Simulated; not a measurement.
# Si3GeC4: one candidate of a structure search, part 2 of 3

Where does this trial cell of Si3GeC4 go when cell and atoms are let free?

DFT PBE, scalar-relativistic, plane waves, PAW. The steps go on from the part before.

## (3) A loose first relaxation

Input file input.yaml:

```yaml
crystal:
  lattice:
    - [3.44415119, 0.0, 0.0]
    - [-1.7220756, 2.98272243, 0.0]
    - [0.0, 0.0, 11.30434636]
  atoms:
    - { symbol: Si, position: [0.33333333, 0.66666667, 0.0] }
    - { symbol: Si, position: [0.33333333, 0.66666667, 0.5] }
    - { symbol: Si, position: [0.66666667, 0.33333333, 0.25] }
    - { symbol: Ge, position: [0.66666667, 0.33333333, 0.75] }
    - { symbol: C, position: [0.33333333, 0.66666667, 0.1925] }
    - { symbol: C, position: [0.33333333, 0.66666667, 0.6925] }
    - { symbol: C, position: [0.66666667, 0.33333333, 0.4425] }
    - { symbol: C, position: [0.66666667, 0.33333333, 0.9425] }
basis:
  ecutwfc: 420
kpoints:
  mp_grid: { grid: [6, 6, 2] }
hamiltonian:
  xc: pbe
scf:
  occupations: { method: gaussian, width: 0.1 }
  lower_state_search: "off"
output:
  forces: true
  stress: true
  eigenvalues: true
relax:
  adjacent_minimum: "off"
  f_tol: 0.04
  max_steps: 70
  cell: { stress_tol: 0.4 }
```

Launch:

```console
$ dft run input.yaml --threads 1 --pin off --max-ram 2560MiB --backend cpu --events-out ev --progress --plain --runs-dir out
```

The program printed:

```text
Warning: RAYON_NUM_THREADS=1 ignored (pool sized by the plan → 1); use --threads N
Engine: dft, x86_64-unknown-linux-gnu
Pseudopotentials: kind: paw
Pseudopotential: Si, paw, valence charge 4, recommended cutoff 420 eV (normal), Si.paw
Pseudopotential: Ge, paw, valence charge 14, recommended cutoff 420 eV (normal), Ge.paw
Pseudopotential: C, paw, valence charge 4, recommended cutoff 420 eV (normal), C.paw
Functional definition: PBE
  parameter kappa = 0.804
  parameter beta = 0.06672455060314922
  exchange = pbe_x(kappa = kappa, mu = beta*pi^2/3)
  correlation = pbe_c(beta = beta)
Crystal: 8 atoms, lattice volume = 116.129 Å³
Basis set: ecut = 420 eV, 2293 PW (Γ), exchange–correlation on 48×48×160 points (8 copies of the dense FFT grid, shifted against one another)
Bands: 29, of which v1, the nominal top of the filled ones, is band 21 counted from 1 (20 counted from 0)
Symmetry: 6 space group operations
Space group: P3m1 (ITA 156), of the structure as read, at distance tolerance 4.9e-5 Å
k-points: 14 of 72 (time reversal used)
Non-local potential: Si, projectors of the file, l = 0: 2, l = 1: 2, l = 2: 2
Non-local potential: Ge, projectors of the file, l = 0: 2, l = 1: 2, l = 2: 3, l = 3: 1
Non-local potential: C, projectors of the file, l = 0: 2, l = 1: 2, l = 2: 1
PAW form: soft (Blöchl's): semilocal exchange-correlation on the pseudo side does not see the compensation charge
PAW one-centre angular grid: Si, 110 points (default); XC on 64 Gauss nodes
PAW one-centre angular grid: Ge, 590 points (default); XC on 64 Gauss nodes
PAW one-centre angular grid: C, 110 points (default); XC on 64 Gauss nodes
Initial density: superposition of atomic densities (neutral atoms: chi_scale 0, normalization atom), corrected by the library's trained network
Initial wavefunctions: pseudopotential atomic-orbital guess
Functional: x = pbe(κ = 0.804, μ = 0.2195149727645171), c = pbe(β = 0.06672455060314922)
SCF iter   1: F=—  HF=-7202.580025 eV  |F-HF|=—  |Δ(HF+E_count)|=         —  Δρ=3.27e-3  dr2=1.85e-2  ethr=1.77e-3  ⟨swp⟩=5.7  Hψ=1947  notcnv=0
preconditioner: auto → Resta (q_TF=auto, 2.303 Å⁻¹)  ε∞=5.1  [insulator: Δε(μ)=1.671 eV  Ē_g=9.623 eV  σ=0.100 eV  W_gap=1.00  n_scr=26 (ndim 8)  ℏωp=19.5 eV  f_vac=0.000  D(μ)=0.00/eV (n_scr^D=0)  ε∞_Penn≈5.1]
SCF iter   2: F=—  HF=-7202.577383 eV  |F-HF|=—  |Δ(HF+E_count)|=   2.64e-3  Δρ=1.31e-3  dr2=1.97e-3  ethr=4.40e-5  ⟨swp⟩=2.4  Hψ=819  notcnv=0
SCF iter   3: F=—  HF=-7202.577328 eV  |F-HF|=—  |Δ(HF+E_count)|=   5.54e-5  Δρ=6.44e-4  dr2=5.54e-4  ethr=4.69e-6  ⟨swp⟩=2.0  Hψ=438  notcnv=0
SCF iter   4: F=—  HF=-7202.577379 eV  |F-HF|=—  |Δ(HF+E_count)|=   5.18e-5  Δρ=1.55e-4  dr2=3.81e-5  ethr=1.32e-6  ⟨swp⟩=2.4  Hψ=647  notcnv=0
SCF iter   5: F=—  HF=-7202.577342 eV  |F-HF|=—  |Δ(HF+E_count)|=   3.78e-5  Δρ=6.92e-5  dr2=5.03e-6  ethr=9.06e-8  ⟨swp⟩=2.0  Hψ=662  notcnv=0
SCF iter   6: F=—  HF=-7202.577348 eV  |F-HF|=—  |Δ(HF+E_count)|=   6.20e-6  Δρ=2.68e-5  dr2=9.90e-7  ethr=1.20e-8  ⟨swp⟩=2.0  Hψ=661  notcnv=0
SCF iter   7: F=-7202.577348 eV  HF=-7202.577348 eV  |F-HF|=1.00e-7  |Δ(HF+E_count)|=   3.66e-7  Δρ=7.57e-6  dr2=7.31e-8  ethr=2.38e-10  ⟨swp⟩=7.5  Hψ=1916  notcnv=0
SCF 1 converged in 7 iterations: F = -7202.577348 eV  dr2 = 7.31e-8
relax step   1: F+E_penalty+E_count = -7202.57734837 eV  Δ(F+E_penalty+E_count) = +0.000e0 eV  max|allowed force component| = 1.251e0 eV/Å  Δτ_max = 0.0000 Å  P = -31.449 GPa  Ω = 116.129 Å³  (7 SCF iters, dr2 threshold 1.00e-7 eV, accepted)
Crystal: 8 atoms, lattice volume = 100.548 Å³
Basis set: ecut = 420 eV, 2005 PW (Γ), exchange–correlation on 48×48×160 points (8 copies of the dense FFT grid, shifted against one another)
Initial density: handed on by an earlier stage of this run
Initial wavefunctions: those handed on with the density
iter 1 solved again at ethr=2.10e-3 eV; its pass at ethr=3.10e-3 eV (dr2=8.84e-1 eV) is discarded
SCF iter   1: F=—  HF=-7205.594216 eV  |F-HF|=—  |Δ(HF+E_count)|=         —  Δρ=2.58e-2  dr2=8.94e-1  ethr=2.10e-3  ⟨swp⟩=1.0  Hψ=2215  notcnv=0
preconditioner: auto → Resta (q_TF=auto, 2.359 Å⁻¹)  ε∞=3.6  [insulator: Δε(μ)=2.665 eV  Ē_g=15.021 eV  σ=0.100 eV  W_gap=1.00  n_scr=26 (ndim 8)  ℏωp=24.0 eV  f_vac=0.000  D(μ)=0.00/eV (n_scr^D=0)  ε∞_Penn≈3.6]
SCF iter   2: F=—  HF=-7205.349798 eV  |F-HF|=—  |Δ(HF+E_count)|=   2.44e-1  Δρ=6.35e-3  dr2=4.88e-2  ethr=2.10e-3  ⟨swp⟩=2.1  Hψ=688  notcnv=0
SCF iter   3: F=—  HF=-7205.342105 eV  |F-HF|=—  |Δ(HF+E_count)|=   7.69e-3  Δρ=3.00e-3  dr2=9.56e-3  ethr=1.16e-4  ⟨swp⟩=2.0  Hψ=648  notcnv=0  defer=1
SCF iter   4: F=—  HF=-7205.342971 eV  |F-HF|=—  |Δ(HF+E_count)|=   8.66e-4  Δρ=6.79e-4  dr2=5.33e-4  ethr=2.28e-5  ⟨swp⟩=2.1  Hψ=688  notcnv=0  defer=1
SCF iter   5: F=—  HF=-7205.342773 eV  |F-HF|=—  |Δ(HF+E_count)|=   1.98e-4  Δρ=2.56e-4  dr2=5.19e-5  ethr=1.27e-6  ⟨swp⟩=2.0  Hψ=685  notcnv=0  defer=1
SCF iter   6: F=—  HF=-7205.342856 eV  |F-HF|=—  |Δ(HF+E_count)|=   8.34e-5  Δρ=6.59e-5  dr2=5.09e-6  ethr=1.24e-7  ⟨swp⟩=2.3  Hψ=648  notcnv=0  defer=1
SCF iter   7: F=-7205.342861 eV  HF=-7205.342861 eV  |F-HF|=4.98e-8  |Δ(HF+E_count)|=   4.34e-6  Δρ=2.13e-5  dr2=5.85e-7  ethr=1.90e-9  ⟨swp⟩=8.1  Hψ=1923  notcnv=0
SCF 2 converged in 7 iterations: F = -7205.342861 eV  dr2 = 5.85e-7
relax step   2: F+E_penalty+E_count = -7205.34286068 eV  Δ(F+E_penalty+E_count) = -2.766e0 eV  max|allowed force component| = 6.433e-1 eV/Å  Δτ_max = 0.0621 Å  P = -21.163 GPa  Ω = 100.548 Å³  energy of the carried Pulay correction = +1.745e-2 eV  (7 SCF iters, dr2 threshold 8.00e-7 eV, accepted)
Crystal: 8 atoms, lattice volume = 88.140 Å³
Basis set: ecut = 420 eV, 1679 PW (Γ), exchange–correlation on 48×48×160 points (8 copies of the dense FFT grid, shifted against one another)
iter 1 solved again at ethr=2.20e-3 eV; its pass at ethr=3.10e-3 eV (dr2=9.22e-1 eV) is discarded
SCF iter   1: F=—  HF=-7206.637946 eV  |F-HF|=—  |Δ(HF+E_count)|=         —  Δρ=2.87e-2  dr2=9.33e-1  ethr=2.20e-3  ⟨swp⟩=1.0  Hψ=2209  notcnv=0
preconditioner: auto → Resta (q_TF=auto, 2.411 Å⁻¹)  ε∞=3.6  [insulator: Δε(μ)=2.695 eV  Ē_g=15.877 eV  σ=0.100 eV  W_gap=1.00  n_scr=24 (ndim 8)  ℏωp=25.6 eV  f_vac=0.000  D(μ)=0.00/eV (n_scr^D=0)  ε∞_Penn≈3.6]
SCF iter   2: F=—  HF=-7206.371326 eV  |F-HF|=—  |Δ(HF+E_count)|=   2.67e-1  Δρ=7.41e-3  dr2=6.14e-2  ethr=2.20e-3  ⟨swp⟩=2.1  Hψ=690  notcnv=0
SCF iter   3: F=—  HF=-7206.357624 eV  |F-HF|=—  |Δ(HF+E_count)|=   1.37e-2  Δρ=2.93e-3  dr2=7.62e-3  ethr=1.46e-4  ⟨swp⟩=2.8  Hψ=712  notcnv=0
SCF iter   4: F=—  HF=-7206.358443 eV  |F-HF|=—  |Δ(HF+E_count)|=   8.19e-4  Δρ=8.24e-4  dr2=5.53e-4  ethr=1.81e-5  ⟨swp⟩=3.0  Hψ=700  notcnv=0
SCF iter   5: F=—  HF=-7206.358125 eV  |F-HF|=—  |Δ(HF+E_count)|=   3.17e-4  Δρ=2.56e-4  dr2=4.55e-5  ethr=1.32e-6  ⟨swp⟩=2.0  Hψ=688  notcnv=0
SCF iter   6: F=—  HF=-7206.358166 eV  |F-HF|=—  |Δ(HF+E_count)|=   4.11e-5  Δρ=6.91e-5  dr2=3.85e-6  ethr=1.08e-7  ⟨swp⟩=2.1  Hψ=649  notcnv=0
SCF iter   7: F=-7206.358170 eV  HF=-7206.358170 eV  |F-HF|=1.27e-7  |Δ(HF+E_count)|=   3.81e-6  Δρ=1.78e-5  dr2=2.67e-7  ethr=1.90e-9  ⟨swp⟩=8.4  Hψ=1878  notcnv=0
SCF 3 converged in 7 iterations: F = -7206.358170 eV  dr2 = 2.67e-7
relax step   3: F+E_penalty+E_count = -7206.35817016 eV  Δ(F+E_penalty+E_count) = -1.015e0 eV  max|allowed force component| = 4.489e-1 eV/Å  Δτ_max = 0.0436 Å  P = -1.516 GPa  Ω = 88.140 Å³  energy of the carried Pulay correction = +3.326e-2 eV  (7 SCF iters, dr2 threshold 8.00e-7 eV, accepted)
Crystal: 8 atoms, lattice volume = 87.230 Å³
iter 1 solved again at ethr=4.12e-5 eV; its pass at ethr=3.10e-3 eV (dr2=1.73e-2 eV) is discarded
SCF iter   1: F=—  HF=-7206.371645 eV  |F-HF|=—  |Δ(HF+E_count)|=         —  Δρ=4.57e-3  dr2=1.76e-2  ethr=4.12e-5  ⟨swp⟩=1.1  Hψ=2165  notcnv=0
preconditioner: auto → Resta (q_TF=auto, 2.415 Å⁻¹)  ε∞=3.6  [insulator: Δε(μ)=2.177 eV  Ē_g=15.900 eV  σ=0.100 eV  W_gap=1.00  n_scr=24 (ndim 8)  ℏωp=25.8 eV  f_vac=0.000  D(μ)=0.00/eV (n_scr^D=0)  ε∞_Penn≈3.6]
SCF iter   2: F=—  HF=-7206.367167 eV  |F-HF|=—  |Δ(HF+E_count)|=   4.48e-3  Δρ=1.99e-3  dr2=3.06e-3  ethr=4.12e-5  ⟨swp⟩=2.4  Hψ=587  notcnv=0
SCF iter   3: F=—  HF=-7206.366344 eV  |F-HF|=—  |Δ(HF+E_count)|=   8.23e-4  Δρ=6.26e-4  dr2=2.96e-4  ethr=7.28e-6  ⟨swp⟩=2.5  Hψ=594  notcnv=0
SCF iter   4: F=—  HF=-7206.366283 eV  |F-HF|=—  |Δ(HF+E_count)|=   6.10e-5  Δρ=1.21e-4  dr2=1.68e-5  ethr=7.05e-7  ⟨swp⟩=2.0  Hψ=585  notcnv=0
SCF iter   5: F=—  HF=-7206.366285 eV  |F-HF|=—  |Δ(HF+E_count)|=   1.74e-6  Δρ=4.96e-5  dr2=2.21e-6  ethr=4.01e-8  ⟨swp⟩=2.0  Hψ=700  notcnv=0
SCF iter   6: F=-7206.366285 eV  HF=-7206.366285 eV  |F-HF|=1.22e-8  |Δ(HF+E_count)|=   2.90e-7  Δρ=1.58e-5  dr2=2.14e-7  ethr=1.90e-9  ⟨swp⟩=6.7  Hψ=1800  notcnv=0
SCF 4 converged in 6 iterations: F = -7206.366285 eV  dr2 = 2.14e-7
relax step   4: F+E_penalty+E_count = -7206.36628507 eV  Δ(F+E_penalty+E_count) = -8.115e-3 eV  max|allowed force component| = 2.721e-1 eV/Å  Δτ_max = 0.0300 Å  P = +0.466 GPa  Ω = 87.230 Å³  energy of the carried Pulay correction = +3.450e-2 eV  (6 SCF iters, dr2 threshold 8.00e-7 eV, accepted)
Crystal: 8 atoms, lattice volume = 87.410 Å³
iter 1 solved again at ethr=6.01e-6 eV; its pass at ethr=3.10e-3 eV (dr2=2.52e-3 eV) is discarded
SCF iter   1: F=—  HF=-7206.374226 eV  |F-HF|=—  |Δ(HF+E_count)|=         —  Δρ=1.86e-3  dr2=2.85e-3  ethr=6.01e-6  ⟨swp⟩=2.4  Hψ=2067  notcnv=0
preconditioner: auto → Resta (q_TF=auto, 2.415 Å⁻¹)  ε∞=3.6  [insulator: Δε(μ)=2.221 eV  Ē_g=15.868 eV  σ=0.100 eV  W_gap=1.00  n_scr=24 (ndim 8)  ℏωp=25.7 eV  f_vac=0.000  D(μ)=0.00/eV (n_scr^D=0)  ε∞_Penn≈3.6]
SCF iter   2: F=—  HF=-7206.373552 eV  |F-HF|=—  |Δ(HF+E_count)|=   6.73e-4  Δρ=8.62e-4  dr2=5.47e-4  ethr=6.01e-6  ⟨swp⟩=2.1  Hψ=527  notcnv=0
SCF iter   3: F=—  HF=-7206.373378 eV  |F-HF|=—  |Δ(HF+E_count)|=   1.74e-4  Δρ=2.80e-4  dr2=5.88e-5  ethr=1.30e-6  ⟨swp⟩=2.6  Hψ=608  notcnv=0
SCF iter   4: F=—  HF=-7206.373367 eV  |F-HF|=—  |Δ(HF+E_count)|=   1.11e-5  Δρ=5.78e-5  dr2=3.07e-6  ethr=1.40e-7  ⟨swp⟩=2.1  Hψ=676  notcnv=0
SCF iter   5: F=-7206.373366 eV  HF=-7206.373367 eV  |F-HF|=2.44e-7  |Δ(HF+E_count)|=   7.03e-8  Δρ=2.24e-5  dr2=3.75e-7  ethr=1.90e-9  ⟨swp⟩=6.7  Hψ=1815  notcnv=0
SCF 5 converged in 5 iterations: F = -7206.373366 eV  dr2 = 3.75e-7
relax step   5: F+E_penalty+E_count = -7206.37336640 eV  Δ(F+E_penalty+E_count) = -7.081e-3 eV  max|allowed force component| = 2.872e-2 eV/Å  Δτ_max = 0.0117 Å  P = +0.061 GPa  Ω = 87.410 Å³  energy of the carried Pulay correction = +3.425e-2 eV  (5 SCF iters, dr2 threshold 8.00e-7 eV, accepted)
Basis set: ecut = 420 eV, 1679 PW (Γ), exchange–correlation on 48×48×144 points (8 copies of the dense FFT grid, shifted against one another)
Initial wavefunctions: pseudopotential atomic-orbital guess (no wavefunctions were taken with the density)
iter 1 solved again at ethr=6.62e-7 eV; its pass at ethr=3.10e-3 eV (dr2=2.78e-4 eV) is discarded
SCF iter   1: F=—  HF=-7206.360860 eV  |F-HF|=—  |Δ(HF+E_count)|=         —  Δρ=4.83e-4  dr2=2.90e-5  ethr=6.62e-7  ⟨swp⟩=2.4  Hψ=2836  notcnv=0
preconditioner: auto → Resta (q_TF=auto, 2.415 Å⁻¹)  ε∞=3.6  [insulator: Δε(μ)=2.233 eV  Ē_g=15.876 eV  σ=0.100 eV  W_gap=1.00  n_scr=24 (ndim 8)  ℏωp=25.7 eV  f_vac=0.000  D(μ)=0.00/eV (n_scr^D=0)  ε∞_Penn≈3.6]
SCF iter   2: F=—  HF=-7206.360914 eV  |F-HF|=—  |Δ(HF+E_count)|=   5.33e-5  Δρ=2.57e-4  dr2=8.49e-6  ethr=6.91e-8  ⟨swp⟩=2.0  Hψ=697  notcnv=0
SCF iter   3: F=—  HF=-7206.360941 eV  |F-HF|=—  |Δ(HF+E_count)|=   2.70e-5  Δρ=5.49e-5  dr2=4.06e-7  ethr=2.02e-8  ⟨swp⟩=2.6  Hψ=703  notcnv=0
SCF iter   4: F=—  HF=-7206.360943 eV  |F-HF|=—  |Δ(HF+E_count)|=   1.90e-6  Δρ=5.91e-6  dr2=1.67e-8  ethr=9.67e-10  ⟨swp⟩=2.0  Hψ=700  notcnv=0
SCF iter   5: F=-7206.360943 eV  HF=-7206.360943 eV  |F-HF|=2.73e-9  |Δ(HF+E_count)|=  4.01e-10  Δρ=2.14e-6  dr2=2.25e-9  ethr=1.22e-11  ⟨swp⟩=5.1  Hψ=1562  notcnv=0
SCF 6 converged in 5 iterations: F = -7206.360943 eV  dr2 = 2.25e-9
relax step   6: F+E_penalty+E_count = -7206.36094267 eV  Δ(F+E_penalty+E_count) = +1.242e-2 eV  max|allowed force component| = 2.879e-2 eV/Å  Δτ_max = 0.0000 Å  P = -0.139 GPa  Ω = 87.410 Å³  stress off target by 2.17e-1 GPa  SCF on the basis re-selected at this cell (its energy is not comparable with the rows above)  (5 SCF iters)
basis re-selected at this cell: Δ(F+E_penalty+E_count) = +1.242e-2 eV, ΔP = -0.200 GPa vs the last step (what re-selecting the basis moved, of the pressure what is left beyond the Pulay correction that the steps carried, after the strain that the cell walked since its last selection, with what the two solves' SCF thresholds leave and, on support functions, any second-order correction that the steps lacked; it is no measure of the basis error at this ecutwfc). The dense FFT grid was sized anew with the basis: this SCF ran on 24×24×72 points, the steps before it on 24×24×80, so part of this shift can come from that change (see relax.cell in the input reference). This SCF's stress stands 2.17e-1 GPa from its target on what of the cell is left free (relax.cell.stress_tol is 4.00e-1 GPa) and its largest allowed force component is 2.88e-2 eV/Å (relax.f_tol is 4.00e-2 eV/Å): within both
SCF converged after 5 iterations
Free energy (F): -7206.360943 eV
Harris-Foulkes:  -7206.360943 eV  (|F-HF|=2.73e-9)
Internal energy: -7206.360943 eV  (E = F + TS)
E sigma→0 (E₀):  -7206.360943 eV
Fermi energy:    11.148918 eV
--- Per-component energies (eV) ---
  E_band       = -17.386818
  E_kinetic    = 605.104643
  E_local      = -3757.485357  (includes V_loc(G=0)·N_el)
  E_nonlocal   = 602.882595
  E_hartree    = 1667.405408
  E_xc         = -439.318762
  E_vxc        = -451.436798  (∫ρ·V_xc dr)
  E_paw        = -3957.550822  (= ΣΔE_a)
  E_vpaw       = -351.264043  (= ΣTr[D̂ρ^β])
  E_aug_tail   = 0.000380  (compensation charges beyond the density's cutoff)
  E_ewald      = -1927.399026
  E_smearing   = -0.000000  (= −TS)
  E_closure    = 0.000000  (closes the sum)
  Σ components = -7206.360943   (vs F -7206.360943, Δ=0.00e0)
--- Forces (eV/Å), atoms counted from 1 ---
  atom   1  Si     0.00000000     0.00000000     0.00564353
  atom   2  Si     0.00000000     0.00000000     0.00363345
  atom   3  Si     0.00000000    -0.00000000    -0.00963332
  atom   4  Ge    -0.00000000    -0.00000000    -0.02878305
  atom   5  C      0.00000000     0.00000000     0.00768615
  atom   6  C      0.00000000     0.00000000     0.00346798
  atom   7  C      0.00000000    -0.00000000     0.00889413
  atom   8  C      0.00000000    -0.00000000     0.00910845
  max |Σ_I F_I| component: 1.73e-5 eV/Å
--- Stress (GPa, compression-positive) ---
       -0.217185      -0.000000      -0.000000
       -0.000000      -0.217185      -0.000000
       -0.000000      -0.000000       0.018678
  P = ⅓ Tr σ = -0.1386 GPa (-1.386 kbar)
--- Band table (eV; the first three rows and the last of 14) ---
  k-point 0: bands = ["-14.0141", "-13.9944", "-13.9944", "-13.9091", "-13.9091", "-5.6039", "-4.5239", "-4.3222", "-2.1017", "1.1995", "5.2718", "5.5180", "8.4417", "8.4417", "8.9856", "8.9856", "9.2678", "9.2678", "9.7387", "10.0322", "10.0322", "14.0304", "14.8919", "15.1581", "15.3359", "16.1651", "16.1651", "16.8065", "16.8065"]
  k-point 1: bands = ["-14.0141", "-13.9944", "-13.9944", "-13.9091", "-13.9091", "-5.3835", "-5.2178", "-3.2170", "-2.9707", "2.5548", "2.8044", "8.1292", "8.2838", "8.5178", "8.5178", "8.7632", "8.7632", "9.4966", "9.4966", "9.9489", "9.9489", "14.2436", "14.3864", "15.7957", "16.1802", "16.2220", "16.2220", "16.4215", "16.4746"]
  k-point 2: bands = ["-14.0156", "-13.9874", "-13.9782", "-13.9178", "-13.9078", "-5.1341", "-4.0639", "-3.8759", "-1.7037", "1.6001", "5.2629", "5.5325", "6.3414", "7.3788", "7.5862", "7.7858", "8.2844", "8.4578", "8.7272", "9.3748", "9.6458", "14.3402", "14.7624", "15.1184", "15.7335", "16.5048", "16.8417", "16.9150", "16.9401"]
  k-point 13: bands = ["-14.0117", "-13.9654", "-13.9511", "-13.9190", "-13.9113", "-1.1188", "-1.1050", "-1.0704", "-0.8591", "2.0415", "2.6566", "2.7095", "2.7785", "3.5029", "3.6288", "5.4579", "5.4829", "6.8353", "6.9733", "7.0760", "7.0987", "13.3015", "13.5781", "15.4365", "16.0805", "16.2658", "16.4291", "17.4177", "17.8146"]
--- Relaxed structure (5 steps of the walk, 5 accepted, 1 SCFs on fresh bases) ---
  F+E_penalty+E_count = -7206.36094267 eV   max|allowed force component| = 2.879e-2 eV/Å   (the final SCF, on the basis selected at the relaxed cell)
  cell:  # Å, volume = 87.4099 Å³
    - [3.1321908301151553, 2.625278423680653e-9, -1.9921770350028108e-17]
    - [-1.5660954173311354, 2.712556827067754, -1.928076508866052e-26]
    - [-6.538696457280256e-17, -3.77511817437461e-17, 10.28806394357386]
  atoms:
    - { symbol: Si, position: [0.3333333333333333, 0.6666666666666666, 0.006655473465200251] }
    - { symbol: Si, position: [0.3333333333333333, 0.6666666666666666, 0.4984113567094562] }
    - { symbol: Si, position: [0.6666666666666666, 0.3333333333333334, 0.2527700128305865] }
    - { symbol: Ge, position: [0.6666666666666666, 0.3333333333333334, 0.7519169764914435] }
    - { symbol: C, position: [0.3333333333333333, 0.6666666666666666, 0.1922032348899088] }
    - { symbol: C, position: [0.3333333333333333, 0.6666666666666666, 0.6826496528037292] }
    - { symbol: C, position: [0.6666666666666666, 0.3333333333333334, 0.43817568409324165] }
    - { symbol: C, position: [0.6666666666666666, 0.3333333333333334, 0.9472176087164341] }
```

Run time: 95 s. Hardware: 1 thread of Intel Xeon at 2.50GHz (Skylake/Cascade Lake), shared host; peak memory 0.38 GiB.

Step by step:

```
step  energy from step 1 (eV/cell)  largest force component (eV/Å)  pressure (GPa)  volume (Å³)
   1                        0.0000                          1.2507          -31.45       116.13
   2                       -2.7655                          0.6433          -21.16       100.55
   3                       -3.7808                          0.4489           -1.52        88.14
   4                       -3.7889                          0.2721            0.47        87.23
   5                       -3.7960                          0.0287            0.06        87.41
   6                       -3.7836                          0.0288           -0.14        87.41
```

Step 1 is the start. Step 6 repeats the geometry before it on a plane-wave basis chosen anew for that cell, so its energy need not be comparable with the rows above.

|  | before | after | change |
| --- | --- | --- | --- |
| a (Å) | 3.444 | 3.132 | -9.1 % |
| b (Å) | 3.444 | 3.132 | -9.1 % |
| c (Å) | 11.304 | 10.288 | -9.0 % |
| volume (Å³/atom) | 14.52 | 10.93 | -24.7 % |
| shortest distance (Å) | 2.092 | 1.895 | -9.4 % |
| space group (0.01 Å) | P3m1 | P3m1 | same |

The run keeps the 6 symmetry operations of the start, so it could not have lowered the symmetry.

(Part 2 of 3 ends here.)
